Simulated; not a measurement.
**ScMo: a trial structure relaxed**

Aim: relax ScMo from this start, FeB type (Pnma, No. 62), and see where it ends.

Method: DFT PBE, scalar-relativistic, plane waves, PAW.

### Step 1. Starting point

It takes space group Pnma (No. 62, orthorhombic). The conventional cell has a = 7.116 Å, b = 3.815 Å, c = 5.249 Å, α = 90.00°, β = 90.00°, γ = 90.00°. Sc (site symmetry m) is surrounded by 7 Mo at 2.74 to 2.89 Å. Mo (site symmetry m) is surrounded by 2 Mo at 2.29 Å.

As a file:

```xyz
8
Lattice="7.1162 0.0000 0.0000 0.0000 3.8151 0.0000 0.0000 0.0000 5.2487" Properties=species:S:1:pos:R:3 pbc="T T T"
Sc    1.2809    0.9538    0.6561
Sc    5.8352    2.8614    4.5926
Sc    2.2772    2.8614    3.2805
Sc    4.8390    0.9538    1.9683
Mo    0.2562    0.9538    3.2017
Mo    6.8600    2.8614    2.0470
Mo    3.3019    2.8614    0.5774
Mo    3.8143    0.9538    4.6714
```

### Step 2. A first look at the start

input.yaml reads:

```yaml
crystal:
  lattice:
    - [7.1161567383, 0.0, 0.0]
    - [0.0, 3.8151406281, 0.0]
    - [0.0, 0.0, 5.2487321675]
  atoms:
    - { symbol: Sc, position: [0.18, 0.25, 0.125] }
    - { symbol: Sc, position: [0.82, 0.75, 0.875] }
    - { symbol: Sc, position: [0.32, 0.75, 0.625] }
    - { symbol: Sc, position: [0.68, 0.25, 0.375] }
    - { symbol: Mo, position: [0.036, 0.25, 0.61] }
    - { symbol: Mo, position: [0.964, 0.75, 0.39] }
    - { symbol: Mo, position: [0.464, 0.75, 0.11] }
    - { symbol: Mo, position: [0.536, 0.25, 0.89] }
basis:
  ecutwfc: 420
kpoints:
  mp_grid: { grid: [4, 6, 4] }
hamiltonian:
  xc: pbe
scf:
  occupations: { method: gaussian, width: 0.1 }
  lower_state_search: "off"
output:
  forces: true
  stress: true
  eigenvalues: true
```

Command:

```sh
> dft run input.yaml --threads 1 --pin off --max-ram 2560MiB --backend cpu --events-out ev --progress --plain --runs-dir out
```

Output, shortened:

```text
[...]
SCF converged after 7 iterations
Free energy (F): -28362.264464 eV
[...]
E sigma→0 (E₀):  -28362.240588 eV
Entropy (-TS):   -0.047751 eV (-5.969 meV/atom)
Fermi energy:    15.735354 eV
[...]
--- Forces (eV/Å), atoms counted from 1 ---
  atom   1  Sc    -0.43257310    -0.00000000    -0.53676939
  atom   2  Sc     0.43257310     0.00000000     0.53676939
  atom   3  Sc     0.43257310    -0.00000000    -0.53676939
  atom   4  Sc    -0.43257310     0.00000000     0.53676939
  atom   5  Mo     1.00294334     0.00000000     2.73677702
  atom   6  Mo    -1.00294334    -0.00000000    -2.73677702
  atom   7  Mo    -1.00294334     0.00000000     2.73677702
  atom   8  Mo     1.00294334    -0.00000000    -2.73677702
[...]
--- Stress (GPa, compression-positive) ---
       19.681275       0.000000      -0.000000
        0.000000      30.228664       0.000000
       -0.000000       0.000000      25.341081
  P = ⅓ Tr σ = 25.0837 GPa (250.837 kbar)
--- Band table (eV; the first three rows and the last of 36) ---
[...]
```

Run time: 13 s. Hardware: 1 thread of INTEL XEON PLATINUM 8581C at 2.10GHz (Emerald Rapids), shared host; peak memory 0.56 GiB.

Read-out: pressure 25.1 GPa, largest force 2.91 eV/Å, gap on this mesh none (metal). With stress or forces this large, a rough relaxation on a coarse mesh goes ahead of the careful one.

### Step 3. A loose first relaxation

input.yaml: that of step 2 with these lines changed.

```diff
@@ -17,3 +17,3 @@
 kpoints:
-  mp_grid: { grid: [4, 6, 4] }
+  mp_grid: { grid: [4, 4, 4] }
 hamiltonian:
@@ -27 +27,6 @@
   eigenvalues: true
+relax:
+  adjacent_minimum: "off"
+  f_tol: 0.04
+  max_steps: 70
+  cell: { stress_tol: 0.4 }
```

Command:

```sh
> dft run input.yaml --threads 1 --pin off --max-ram 2560MiB --backend cpu --events-out ev --progress --plain --runs-dir out
```

Output:

```text
Warning: RAYON_NUM_THREADS=1 ignored (pool sized by the plan → 1); use --threads N
Engine: dft, x86_64-unknown-linux-gnu
Pseudopotentials: kind: paw
Pseudopotential: Sc, paw, valence charge 11, recommended cutoff 420 eV (normal), Sc.paw
Pseudopotential: Mo, paw, valence charge 14, recommended cutoff 420 eV (normal), Mo.paw
Functional definition: PBE
  parameter kappa = 0.804
  parameter beta = 0.06672455060314922
  exchange = pbe_x(kappa = kappa, mu = beta*pi^2/3)
  correlation = pbe_c(beta = beta)
Crystal: 8 atoms, lattice volume = 142.499 Å³
Basis set: ecut = 420 eV, 2791 PW (Γ), exchange–correlation on 96×54×72 points (8 copies of the dense FFT grid, shifted against one another)
Bands: 60, of which v1, the nominal top of the filled ones, is band 50 counted from 1 (49 counted from 0)
Symmetry: 8 space group operations
Space group: Pnma (ITA 62), of the structure as read, at distance tolerance 5.2e-5 Å
k-points: 27 of 64
Non-local potential: Sc, projectors of the file, l = 0: 3, l = 1: 2, l = 2: 3, l = 3: 1
Non-local potential: Mo, projectors of the file, l = 0: 3, l = 1: 2, l = 2: 2, l = 3: 1
PAW form: soft (Blöchl's): semilocal exchange-correlation on the pseudo side does not see the compensation charge
PAW one-centre angular grid: Sc, 590 points (default); XC on 64 Gauss nodes
PAW one-centre angular grid: Mo, 590 points (default); XC on 64 Gauss nodes
Initial density: superposition of atomic densities (neutral atoms: chi_scale 0, normalization atom), corrected by the library's trained network
Initial wavefunctions: pseudopotential atomic-orbital guess
Functional: x = pbe(κ = 0.804, μ = 0.2195149727645171), c = pbe(β = 0.06672455060314922)
SCF iter   1: F=—  HF=-28362.330472 eV  |F-HF|=—  |Δ(HF+E_count)|=         —  Δρ=9.82e-3  dr2=1.74e-1  ethr=1.77e-3  ⟨swp⟩=6.0  Hψ=5642  notcnv=0
preconditioner: auto → Kerker (q_TF=auto, 2.572 Å⁻¹)  [metal: Δε(μ)=0.031 eV  Ē_g=3.427 eV  σ=0.100 eV  W_gap=0.17  n_scr=42 (ndim 8)  ℏωp=18.7 eV  f_vac=0.000  D(μ)=9.61/eV (n_scr^D=98)]
SCF iter   2: F=—  HF=-28362.313938 eV  |F-HF|=—  |Δ(HF+E_count)|=   1.65e-2  Δρ=4.63e-3  dr2=3.55e-2  ethr=1.74e-4  ⟨swp⟩=1.2  Hψ=1870  notcnv=0
SCF iter   3: F=—  HF=-28362.309171 eV  |F-HF|=—  |Δ(HF+E_count)|=   4.77e-3  Δρ=1.05e-3  dr2=1.97e-3  ethr=3.55e-5  ⟨swp⟩=2.0  Hψ=1862  notcnv=0
SCF iter   4: F=—  HF=-28362.308960 eV  |F-HF|=—  |Δ(HF+E_count)|=   2.11e-4  Δρ=2.04e-4  dr2=6.24e-5  ethr=1.97e-6  ⟨swp⟩=2.0  Hψ=1976  notcnv=0
SCF iter   5: F=—  HF=-28362.309048 eV  |F-HF|=—  |Δ(HF+E_count)|=   8.85e-5  Δρ=4.58e-5  dr2=3.67e-6  ethr=6.24e-8  ⟨swp⟩=2.1  Hψ=2007  notcnv=0
SCF iter   6: F=—  HF=-28362.309048 eV  |F-HF|=—  |Δ(HF+E_count)|=   1.48e-8  Δρ=1.03e-5  dr2=1.51e-7  ethr=3.67e-9  ⟨swp⟩=2.0  Hψ=1939  notcnv=0
SCF iter   7: F=-28362.309048 eV  HF=-28362.309048 eV  |F-HF|=7.13e-10  |Δ(HF+E_count)|=   1.96e-8  Δρ=2.54e-6  dr2=8.44e-9  ethr=1.00e-10  ⟨swp⟩=9.0  Hψ=5823  notcnv=0
SCF 1 converged in 7 iterations: F = -28362.309048 eV  dr2 = 8.44e-9
relax step   1: F+E_penalty+E_count = -28362.30904845 eV  Δ(F+E_penalty+E_count) = +0.000e0 eV  max|allowed force component| = 2.958e0 eV/Å  Δτ_max = 0.0000 Å  P = +25.208 GPa  Ω = 142.499 Å³  (7 SCF iters, dr2 threshold 1.00e-7 eV, accepted)
[... from here on, the SCF cycles and remarks between the steps are left out ...]
relax step   2: F+E_penalty+E_count = -28364.26915100 eV  Δ(F+E_penalty+E_count) = -1.960e0 eV  max|allowed force component| = 4.089e-1 eV/Å  Δτ_max = 0.0514 Å  P = +2.922 GPa  Ω = 161.972 Å³  energy of the carried Pulay correction = -4.468e-3 eV  (6 SCF iters, dr2 threshold 8.00e-7 eV, accepted)
relax step   3: F+E_penalty+E_count = -28364.34270327 eV  Δ(F+E_penalty+E_count) = -7.355e-2 eV  max|allowed force component| = 1.915e-1 eV/Å  Δτ_max = 0.0239 Å  P = +0.522 GPa  Ω = 165.228 Å³  energy of the carried Pulay correction = -5.160e-3 eV  (6 SCF iters, dr2 threshold 8.00e-7 eV, accepted)
relax step   4: F+E_penalty+E_count = -28364.42015815 eV  Δ(F+E_penalty+E_count) = -7.745e-2 eV  max|allowed force component| = 2.338e-1 eV/Å  Δτ_max = 0.0882 Å  P = +0.462 GPa  Ω = 166.201 Å³  energy of the carried Pulay correction = -5.364e-3 eV  (6 SCF iters, dr2 threshold 8.00e-7 eV, accepted)
relax step   5: F+E_penalty+E_count = -28364.36370986 eV  Δ(F+E_penalty+E_count) = +5.645e-2 eV  max|allowed force component| = 7.155e-1 eV/Å  Δτ_max = 0.1701 Å  P = -1.184 GPa  Ω = 169.215 Å³  energy of the carried Pulay correction = -5.988e-3 eV  (7 SCF iters, dr2 threshold 8.00e-7 eV, rejected (line search))
relax step   6: F+E_penalty+E_count = -28364.49499240 eV  Δ(F+E_penalty+E_count) = -7.483e-2 eV  max|allowed force component| = 1.233e-1 eV/Å  Δτ_max = 0.0447 Å  P = +0.409 GPa  Ω = 167.405 Å³  energy of the carried Pulay correction = -5.615e-3 eV  (8 SCF iters, accepted)
relax step   7: F+E_penalty+E_count = -28364.54838970 eV  Δ(F+E_penalty+E_count) = -5.340e-2 eV  max|allowed force component| = 2.261e-2 eV/Å  Δτ_max = 0.0348 Å  P = +0.147 GPa  Ω = 168.527 Å³  energy of the carried Pulay correction = -5.846e-3 eV  (6 SCF iters, dr2 threshold 8.00e-7 eV, accepted)
relax step   8: F+E_penalty+E_count = -28364.58687557 eV  Δ(F+E_penalty+E_count) = -3.849e-2 eV  max|allowed force component| = 6.951e-2 eV/Å  Δτ_max = 0.0332 Å  P = +0.070 GPa  Ω = 168.040 Å³  energy of the carried Pulay correction = -5.746e-3 eV  (6 SCF iters, dr2 threshold 8.00e-7 eV, accepted)
relax step   9: F+E_penalty+E_count = -28364.64093231 eV  Δ(F+E_penalty+E_count) = -5.406e-2 eV  max|allowed force component| = 2.904e-1 eV/Å  Δτ_max = 0.0643 Å  P = +0.332 GPa  Ω = 166.827 Å³  energy of the carried Pulay correction = -5.494e-3 eV  (6 SCF iters, dr2 threshold 8.00e-7 eV, accepted)
relax step  10: F+E_penalty+E_count = -28364.84260521 eV  Δ(F+E_penalty+E_count) = -2.017e-1 eV  max|allowed force component| = 5.459e-1 eV/Å  Δτ_max = 0.0753 Å  P = -0.352 GPa  Ω = 164.072 Å³  energy of the carried Pulay correction = -4.916e-3 eV  (6 SCF iters, dr2 threshold 8.00e-7 eV, accepted)
relax step  11: F+E_penalty+E_count = -28364.97099243 eV  Δ(F+E_penalty+E_count) = -1.284e-1 eV  max|allowed force component| = 4.010e-1 eV/Å  Δτ_max = 0.1099 Å  P = -1.173 GPa  Ω = 158.371 Å³  energy of the carried Pulay correction = -3.685e-3 eV  (7 SCF iters, dr2 threshold 8.00e-7 eV, accepted)
relax step  12: F+E_penalty+E_count = -28364.88576182 eV  Δ(F+E_penalty+E_count) = +8.523e-2 eV  max|allowed force component| = 7.880e-1 eV/Å  Δτ_max = 0.1076 Å  P = -0.194 GPa  Ω = 157.570 Å³  energy of the carried Pulay correction = -3.508e-3 eV  (6 SCF iters, dr2 threshold 8.00e-7 eV, rejected (line search))
relax step  13: F+E_penalty+E_count = -28365.04923558 eV  Δ(F+E_penalty+E_count) = -7.824e-2 eV  max|allowed force component| = 1.433e-1 eV/Å  Δτ_max = 0.0316 Å  P = +0.015 GPa  Ω = 155.791 Å³  energy of the carried Pulay correction = -3.113e-3 eV  (8 SCF iters, accepted)
relax step  14: F+E_penalty+E_count = -28365.07926030 eV  Δ(F+E_penalty+E_count) = -3.002e-2 eV  max|allowed force component| = 1.352e-1 eV/Å  Δτ_max = 0.0479 Å  P = -0.299 GPa  Ω = 158.010 Å³  energy of the carried Pulay correction = -3.605e-3 eV  (6 SCF iters, dr2 threshold 8.00e-7 eV, accepted)
relax step  15: F+E_penalty+E_count = -28365.08880801 eV  Δ(F+E_penalty+E_count) = -9.548e-3 eV  max|allowed force component| = 4.269e-2 eV/Å  Δτ_max = 0.0243 Å  P = -0.313 GPa  Ω = 158.027 Å³  energy of the carried Pulay correction = -3.609e-3 eV  (6 SCF iters, dr2 threshold 8.00e-7 eV, accepted)
relax step  16: F+E_penalty+E_count = -28365.08809766 eV  Δ(F+E_penalty+E_count) = +7.103e-4 eV  max|allowed force component| = 9.289e-2 eV/Å  Δτ_max = 0.0193 Å  P = +0.575 GPa  Ω = 156.727 Å³  energy of the carried Pulay correction = -3.321e-3 eV  (6 SCF iters, dr2 threshold 6.94e-7 eV, rejected (line search))
relax step  17: F+E_penalty+E_count = -28365.09183372 eV  Δ(F+E_penalty+E_count) = -3.026e-3 eV  max|allowed force component| = 1.719e-2 eV/Å  Δτ_max = 0.0099 Å  P = -0.015 GPa  Ω = 157.391 Å³  energy of the carried Pulay correction = -3.469e-3 eV  (7 SCF iters, accepted)
relax step  18: F+E_penalty+E_count = -28365.24905548 eV  Δ(F+E_penalty+E_count) = -1.572e-1 eV  max|allowed force component| = 1.920e-2 eV/Å  Δτ_max = 0.0000 Å  P = +1.441 GPa  Ω = 157.391 Å³  stress off target by 3.95e0 GPa  SCF on the basis re-selected at this cell (its energy is not comparable with the rows above)  (6 SCF iters)
relax step  19: F+E_penalty+E_count = -28365.30637082 eV  Δ(F+E_penalty+E_count) = -5.732e-2 eV  max|allowed force component| = 3.743e-2 eV/Å  Δτ_max = 0.0095 Å  P = +0.739 GPa  Ω = 157.902 Å³  energy of the carried Pulay correction = -3.846e-5 eV  (6 SCF iters, dr2 threshold 8.00e-7 eV, accepted)
relax step  20: F+E_penalty+E_count = -28365.32088945 eV  Δ(F+E_penalty+E_count) = -1.452e-2 eV  max|allowed force component| = 2.301e-1 eV/Å  Δτ_max = 0.0374 Å  P = -1.067 GPa  Ω = 158.790 Å³  energy of the carried Pulay correction = -1.282e-4 eV  (6 SCF iters, dr2 threshold 8.00e-7 eV, accepted)
relax step  21: F+E_penalty+E_count = -28365.33421120 eV  Δ(F+E_penalty+E_count) = -1.332e-2 eV  max|allowed force component| = 4.936e-2 eV/Å  Δτ_max = 0.0245 Å  P = -0.115 GPa  Ω = 157.983 Å³  energy of the carried Pulay correction = +3.295e-5 eV  (6 SCF iters, dr2 threshold 8.00e-7 eV, accepted)
relax step  22: F+E_penalty+E_count = -28365.33490875 eV  Δ(F+E_penalty+E_count) = -6.976e-4 eV  max|allowed force component| = 6.547e-3 eV/Å  Δτ_max = 0.0062 Å  P = +0.033 GPa  Ω = 157.975 Å³  energy of the carried Pulay correction = +3.632e-5 eV  (6 SCF iters, dr2 threshold 1.52e-7 eV, accepted)
relax step  23: F+E_penalty+E_count = -28365.33488321 eV  Δ(F+E_penalty+E_count) = +2.555e-5 eV  max|allowed force component| = 6.533e-3 eV/Å  Δτ_max = 0.0000 Å  P = +0.032 GPa  Ω = 157.975 Å³  stress off target by 8.25e-2 GPa  SCF on the basis re-selected at this cell (its energy is not comparable with the rows above)  (7 SCF iters)
basis re-selected at this cell: Δ(F+E_penalty+E_count) = +2.555e-5 eV, ΔP = -0.001 GPa vs the last step (what re-selecting the basis moved, of the pressure what is left beyond the Pulay correction that the steps carried, after the strain that the cell walked since its last selection, with what the two solves' SCF thresholds leave and, on support functions, any second-order correction that the steps lacked; it is no measure of the basis error at this ecutwfc). This SCF's stress stands 8.25e-2 GPa from its target on what of the cell is left free (relax.cell.stress_tol is 4.00e-1 GPa) and its largest allowed force component is 6.53e-3 eV/Å (relax.f_tol is 4.00e-2 eV/Å): within both
SCF converged after 7 iterations
Free energy (F): -28365.334883 eV
Harris-Foulkes:  -28365.334883 eV  (|F-HF|=1.09e-11)
Internal energy: -28365.288967 eV  (E = F + TS)
E sigma→0 (E₀):  -28365.311925 eV
Entropy (-TS):   -0.045916 eV (-5.740 meV/atom)
Fermi energy:    13.765451 eV
--- Per-component energies (eV) ---
  E_band       = -1049.047508
  E_kinetic    = 2811.465954
  E_local      = -7372.277873  (includes V_loc(G=0)·N_el)
  E_nonlocal   = 912.038328
  E_hartree    = 2537.221767
  E_xc         = -1149.759193
  E_vxc        = -1430.597359  (∫ρ·V_xc dr)
  E_paw        = -16629.867679  (= ΣΔE_a)
  E_vpaw       = -1044.120303  (= ΣTr[D̂ρ^β])
  E_aug_tail   = 0.000217  (compensation charges beyond the density's cutoff)
  E_ewald      = -9474.110487
  E_smearing   = -0.045916  (= −TS)
  E_closure    = 0.000000  (closes the sum)
  Σ components = -28365.334883   (vs F -28365.334883, Δ=0.00e0)
--- Forces (eV/Å), atoms counted from 1 ---
  atom   1  Sc     0.00653325     0.00000000    -0.00287673
  atom   2  Sc    -0.00653325    -0.00000000     0.00287673
  atom   3  Sc    -0.00653325     0.00000000    -0.00287673
  atom   4  Sc     0.00653325    -0.00000000     0.00287673
  atom   5  Mo     0.00007102    -0.00000000     0.00616851
  atom   6  Mo    -0.00007102     0.00000000    -0.00616851
  atom   7  Mo    -0.00007102    -0.00000000     0.00616851
  atom   8  Mo     0.00007102     0.00000000    -0.00616851
  max |Σ_I F_I| component: 6.94e-18 eV/Å
--- Stress (GPa, compression-positive) ---
        0.015924       0.000000      -0.000000
        0.000000      -0.002654      -0.000000
       -0.000000      -0.000000       0.082484
  P = ⅓ Tr σ = 0.0319 GPa (0.319 kbar)
--- Band table (eV; the first three rows and the last of 27) ---
  k-point 0: bands = ["-46.6799", "-46.6796", "-46.3580", "-46.3580", "-35.1833", "-35.1821", "-35.1183", "-35.1178", "-21.2243", "-21.2212", "-21.0169", "-21.0156", "-20.6870", "-20.6749", "-20.4159", "-20.4112", "-20.2400", "-20.2395", "-20.1533", "-20.1494", "-14.0217", "-14.0177", "-13.8343", "-13.8167", "-13.8064", "-13.8006", "-13.7448", "-13.7411", "-13.6271", "-13.6270", "-13.6260", "-13.6242", "8.1737", "9.7904", "10.0137", "10.3128", "10.4045", "11.1485", "11.6230", "11.7064", "11.9706", "11.9809", "12.1226", "12.2567", "12.7154", "12.9748", "13.2070", "13.6017", "13.6838", "13.8450", "14.4271", "14.5393", "14.5399", "14.6848", "15.2097", "15.3397", "15.4565", "15.5645", "15.7202", "16.0641"]
[... 3 lines left out ...]
--- Relaxed structure (21 steps of the walk, 18 accepted, 2 SCFs on fresh bases) ---
  F+E_penalty+E_count = -28365.33488321 eV   max|allowed force component| = 6.533e-3 eV/Å   (the final SCF, on the basis selected at the relaxed cell)
  cell:  # Å, volume = 157.9747 Å³
    - [9.408999070084302, -2.3590638093359238e-32, -1.1728264951193624e-16]
    - [-1.3491526266354762e-32, 3.281863074020649, 1.301235630207761e-33]
    - [-8.650529180586696e-17, 1.7901928069083986e-33, 5.115919196433081]
  atoms:
    - { symbol: Sc, position: [0.20782396532850103, 0.25000000000000006, 0.12600408743443972] }
    - { symbol: Sc, position: [0.7921760346714991, 0.7500000000000001, 0.8739959125655601] }
    - { symbol: Sc, position: [0.29217603467149916, 0.7500000000000001, 0.6260040874344397] }
    - { symbol: Sc, position: [0.7078239653285009, 0.25000000000000006, 0.3739959125655603] }
    - { symbol: Mo, position: [0.033825657253889654, 0.25000000000000006, 0.6701009514900056] }
    - { symbol: Mo, position: [0.9661743427461107, 0.7500000000000001, 0.32989904850999435] }
    - { symbol: Mo, position: [0.46617434274611036, 0.7500000000000001, 0.17010095149000562] }
    - { symbol: Mo, position: [0.5338256572538898, 0.25000000000000006, 0.8298990485099945] }
```

Wall time 3.9 min (1 thread of INTEL XEON PLATINUM 8581C at 2.10GHz (Emerald Rapids), shared host); peak memory 0.58 GiB.

The steps of the relaxation:

| step | energy from step 1 (eV/cell) | largest force component (eV/Å) | pressure (GPa) | volume (Å³) |
| --- | --- | --- | --- | --- |
| 1 | 0.0000 | 2.9582 | 25.21 | 142.50 |
| 2 | -1.9601 | 0.4089 | 2.92 | 161.97 |
| 3 | -2.0337 | 0.1915 | 0.52 | 165.23 |
| 4 | -2.1111 | 0.2338 | 0.46 | 166.20 |
| 5 | -2.0547 | 0.7155 | -1.18 | 169.22 |
| 6 | -2.1859 | 0.1233 | 0.41 | 167.40 |
| 7 | -2.2393 | 0.0226 | 0.15 | 168.53 |
| 8 | -2.2778 | 0.0695 | 0.07 | 168.04 |
| 9 | -2.3319 | 0.2904 | 0.33 | 166.83 |
| 10 | -2.5336 | 0.5459 | -0.35 | 164.07 |
| 11 | -2.6619 | 0.4010 | -1.17 | 158.37 |
| 12 | -2.5767 | 0.7880 | -0.19 | 157.57 |
| 13 | -2.7402 | 0.1433 | 0.02 | 155.79 |
| 14 | -2.7702 | 0.1352 | -0.30 | 158.01 |
| 15 | -2.7798 | 0.0427 | -0.31 | 158.03 |
| 16 | -2.7791 | 0.0929 | 0.57 | 156.73 |
| 17 | -2.7828 | 0.0172 | -0.02 | 157.39 |
| 18 | -2.9400 | 0.0192 | 1.44 | 157.39 |
| 19 | -2.9973 | 0.0374 | 0.74 | 157.90 |
| 20 | -3.0118 | 0.2301 | -1.07 | 158.79 |
| 21 | -3.0252 | 0.0494 | -0.12 | 157.98 |
| 22 | -3.0259 | 0.0065 | 0.03 | 157.97 |
| 23 | -3.0258 | 0.0065 | 0.03 | 157.97 |

Step 1 is the start. Steps 18, 23 each repeat the geometry before them on a plane-wave basis chosen anew, so the energy can jump there without any move. Steps 5, 12, 16 were tried and not accepted.

|  | before | after | change |
| --- | --- | --- | --- |
| a (Å) | 7.116 | 9.409 | +32.2 % |
| b (Å) | 3.815 | 3.282 | -14.0 % |
| c (Å) | 5.249 | 5.116 | -2.5 % |
| volume (Å³/atom) | 17.81 | 19.75 | +10.9 % |
| shortest distance (Å) | 2.288 | 2.475 | +8.2 % |
| space group (0.01 Å) | Pnma | Pnma | same |

Forces and stress were held to the start's 8 operations: a distortion of lower symmetry was not tested.

(Continued in part 2 of 4.)
